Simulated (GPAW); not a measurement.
Here is a GPAW 26.7.0 calculation.

run.py

```python
from ase import Atoms
from ase.dft.bandgap import bandgap
from ase.io import write
from ase.units import GPa
from gpaw import GPAW, PW

atoms = Atoms(['Mo', 'Se'],
              cell=[[3.50022959, 0.0, 0.0],
                    [0.0, 3.50022959, 0.0],
                    [0.0, 0.0, 3.50022959]],
              scaled_positions=[[0.0, 0.0, 0.0],
                                [0.5, 0.5, 0.5]],
              pbc=True)

calc = GPAW(mode=PW(600),
            xc='LDA',
            kpts={'size': (8, 8, 8), 'gamma': True},
            occupations={'name': 'fermi-dirac', 'width': 0.05},
            setups={'Mo': ':d,2.0'},
            nbands=20,
            convergence={'density': 1e-05, 'energy': 1e-05},
            maxiter=150,
            txt='gpaw.txt')
atoms.calc = calc
energy = atoms.get_potential_energy()
forces = atoms.get_forces()
stress = atoms.get_stress()
calc.write('gs.gpw')
write('result.traj', atoms)
print(f'Energy: {energy:.6f} eV')
print('Forces (eV/A):')
print(forces.round(4))
print('Stress (GPa):', (stress / GPa).round(3))
print('Fermi level:', round(calc.get_fermi_level(), 4), 'eV')
print(f'Gap: {bandgap(calc)[0]:.4f} eV, direct: {bandgap(calc, direct=True)[0]:.4f} eV')
```

Potentials or basis: the program's PAW data sets (release 1.2.1) made for this functional, pw.

The run is started by

```bash
$ OMP_NUM_THREADS=1 python run.py
```

(1) Estimate the band gap on the k mesh.

(2) What does it give for the pressure?

## Answers

(1) none (metal or under the smearing width).

(2) -31.7 GPa.

Caveat: the pressure on the cell as given is tens of GPa; U without spin polarisation on a metal has little footing.

Run time: the LDA+U single point behind this (2 atoms in its input) took 16 s on one thread of Arm Neoverse V1. The host was shared with other jobs, which can slow a run.
